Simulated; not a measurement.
# CH₆ClNSSi: trial inputs and their diagnosis

3 inputs were typed for CH₆ClNSSi. Each is run as it stands; the log then has to tell whether the result can be used.

Computed with an electronic-structure code, Gaussian basis. Level: the settings change from run to run.

**1. The molecule**

The structure was relaxed beforehand with PBE0-D4 in a triple-zeta def2 set.

11 atoms, charge 0, spin multiplicity 1.

Atoms are counted from 1 here; the program's logs count them from 0.

Bond lengths: C1–S2 1.817 Å, C1–H6 1.089 Å, C1–H7 1.089 Å, C1–H8 1.089 Å, S2–Si3 2.108 Å, Si3–N4 1.703 Å, Si3–Cl5 2.061 Å, Si3–H9 1.481 Å, N4–H10 1.006 Å, N4–H11 1.007 Å. Angles: S2–C1–H6 106.8°, S2–C1–H7 110.7°, S2–C1–H8 110.3°, H6–C1–H7 109.6°, H6–C1–H8 109.4°, H7–C1–H8 110.0°, C1–S2–Si3 100.1°, S2–Si3–N4 110.5°, S2–Si3–Cl5 113.5°, S2–Si3–H9 104.5°, N4–Si3–Cl5 104.2°, N4–Si3–H9 117.6°, Cl5–Si3–H9 106.8°, Si3–N4–H10 120.9°, Si3–N4–H11 120.8°, H10–N4–H11 112.8°.

Geometry (Å):

```mol
CH6ClNSSi
  3D, bonds by distance, orders not assigned

 11 10  0  0  0  0  0  0  0  0999 V2000
   -0.4404    1.3645   -1.1947 C   0  0
    1.0951    1.2462   -0.2299 S   0  0
    0.5895   -0.3264    1.0797 Si  0  0
    0.1078   -1.7032    0.2014 N   0  0
   -1.0276    0.0974    2.2854 Cl  0  0
   -0.2248    1.9979   -2.0541 H   0  0
   -0.7555    0.3802   -1.5372 H   0  0
   -1.2286    1.8206   -0.5975 H   0  0
    1.7645   -0.4578    1.9719 H   0  0
   -0.5187   -2.3804    0.6036 H   0  0
    0.7042   -2.0958   -0.5082 H   0  0
  1  2  8  0
  2  3  8  0
  3  4  8  0
  3  5  8  0
  1  6  8  0
  1  7  8  0
  1  8  8  0
  3  9  8  0
  4 10  8  0
  4 11  8  0
M  END
```

**2. Input 1**

in.yaml

```yaml
crystal:
  periodic: [false, false, false]
  atoms:
    - {symbol: C, position_ang: [-0.440360, 1.364464, -1.194670]}
    - {symbol: S, position_ang: [1.095074, 1.246203, -0.229896]}
    - {symbol: Si, position_ang: [0.589505, -0.326410, 1.079727]}
    - {symbol: N, position_ang: [0.107785, -1.703239, 0.201377]}
    - {symbol: Cl, position_ang: [-1.027563, 0.097393, 2.285430]}
    - {symbol: H, position_ang: [-0.224836, 1.997910, -2.054051]}
    - {symbol: H, position_ang: [-0.755519, 0.380205, -1.537173]}
    - {symbol: H, position_ang: [-1.228572, 1.820579, -0.597498]}
    - {symbol: H, position_ang: [1.764489, -0.457769, 1.971929]}
    - {symbol: H, position_ang: [-0.518731, -2.380424, 0.603574]}
    - {symbol: H, position_ang: [0.704230, -2.095811, -0.508249]}
basis:
  gaussian: {orbitals: def2-TZVPPP}
total_charge: 1
magnetization: {spin_polarized: true, initial_magnetization: 1}
hamiltonian: {xc: {name: wPBEh}}
```

Started as:

```bash
> dft run in.yaml --threads 4 --pin off --events-out ev --progress --plain --max-ram 10444MiB
```

What it wrote:

```text
Error: <dir> can't be read: No such file or directory (os error 2)
```

It took 0.05 s on 4 threads of Arm Neoverse V2, shared host.

Diagnosis: Nothing was computed: the input was turned down at the start. The line that matters: «<dir> can't be read: No such file or directory (os error 2)» No basis of that name is known. Fix: choose a basis that the program's library holds for every element. The input also asks for charge 1 and multiplicity 2, not those of the species named; set them back first.

**3. Input 2**

in.yaml

```yaml
crystal:
  periodic: [false, false, false]
  atoms:
    - {symbol: C, position_ang: [-0.440360, 1.364464, -1.194670]}
    - {symbol: S, position_ang: [1.095074, 1.246203, -0.229896]}
    - {symbol: Si, position_ang: [0.589505, -0.326410, 1.079727]}
    - {symbol: N, position_ang: [0.107785, -1.703239, 0.201377]}
    - {symbol: Cl, position_ang: [-1.027563, 0.097393, 2.285430]}
    - {symbol: Xx, position_ang: [-0.224836, 1.997910, -2.054051]}
    - {symbol: H, position_ang: [-0.755519, 0.380205, -1.537173]}
    - {symbol: H, position_ang: [-1.228572, 1.820579, -0.597498]}
    - {symbol: H, position_ang: [1.764489, -0.457769, 1.971929]}
    - {symbol: H, position_ang: [-0.518731, -2.380424, 0.603574]}
    - {symbol: H, position_ang: [0.704230, -2.095811, -0.508249]}
basis:
  gaussian: {orbitals: 6-31G}
hamiltonian: {xc: {name: B3LYP}, dispersion: d4}
scf: {lower_state_search: light}
output: {forces: true}
```

Launched as before.

What it wrote:

```text
Error: YAML parse error: error: line 9 column 16: `Xx` is not an element symbol (H … Og, case-exact)
  --> <input>:9:16
   |
 7 |     - {symbol: N, position_ang: [0.107785, -1.703239, 0.201377]}
 8 |     - {symbol: Cl, position_ang: [-1.027563, 0.097393, 2.285430]}
 9 |     - {symbol: Xx, position_ang: [-0.224836, 1.997910, -2.054051]}
   |                ^ `Xx` is not an element symbol (H … Og, case-exact)
10 |     - {symbol: H, position_ang: [-0.755519, 0.380205, -1.537173]}
11 |     - {symbol: H, position_ang: [-1.228572, 1.820579, -0.597498]}
   |
```

Run time: 0.05 s. Hardware: 4 threads of Arm Neoverse V2, shared host.

**Diagnosis.** The program refused the input. An element symbol is wrong. Cure: correct the symbol.

**4. Input 3**

in.yaml

```yaml
crystal:
  periodic: [false, false, false]
  atoms:
    - {symbol: C, position_ang: [-0.440360, 1.364464, -1.194670]}
    - {symbol: S, position_ang: [1.095074, 1.246203, -0.229896]}
    - {symbol: Si, position_ang: [0.589505, -0.326410, 1.079727]}
    - {symbol: N, position_ang: [0.107785, -1.703239, 0.201377]}
    - {symbol: Cl, position_ang: [-1.027563, 0.097393, 2.285430]}
    - {symbol: H, position_ang: [-0.224836, 1.997910, -2.054051]}
    - {symbol: H, position_ang: [-0.755519, 0.380205, -1.537173]}
    - {symbol: D, position_ang: [-1.228572, 1.820579, -0.597498]}
    - {symbol: H, position_ang: [1.764489, -0.457769, 1.971929]}
    - {symbol: H, position_ang: [-0.518731, -2.380424, 0.603574]}
    - {symbol: H, position_ang: [0.704230, -2.095811, -0.508249]}
basis:
  gaussian: {orbitals: def2-SVP, final_grid: {core_spheres: 20, valence_spheres: 16, degree: 47}}
hamiltonian: {xc: {name: wB97}}
```

Same command.

What it wrote:

```text
Error: YAML parse error: error: line 11 column 16: `D` is not an element symbol (H … Og, case-exact)
  --> <input>:11:16
   |
 9 |     - {symbol: H, position_ang: [-0.224836, 1.997910, -2.054051]}
10 |     - {symbol: H, position_ang: [-0.755519, 0.380205, -1.537173]}
11 |     - {symbol: D, position_ang: [-1.228572, 1.820579, -0.597498]}
   |                ^ `D` is not an element symbol (H … Og, case-exact)
12 |     - {symbol: H, position_ang: [1.764489, -0.457769, 1.971929]}
13 |     - {symbol: H, position_ang: [-0.518731, -2.380424, 0.603574]}
   |
```

Run time: 0.05 s. Hardware: 4 threads of Arm Neoverse V2, shared host.

**Diagnosis.** The program refused the input. An element symbol is wrong. Fix: correct the symbol.

**5. Summary**

| input | level | ended | cause | time |
| --- | --- | --- | --- | --- |
| 1 | wPBEh/def2-TZVPPP | refused | no basis of that name is known | 0.05 s |
| 2 | B3LYP/6-31G | refused | an element symbol is wrong | 0.05 s |
| 3 | wB97/def2-SVP | refused | an element symbol is wrong | 0.05 s |

In words: 3 refused. A refusal costs next to no computing time.
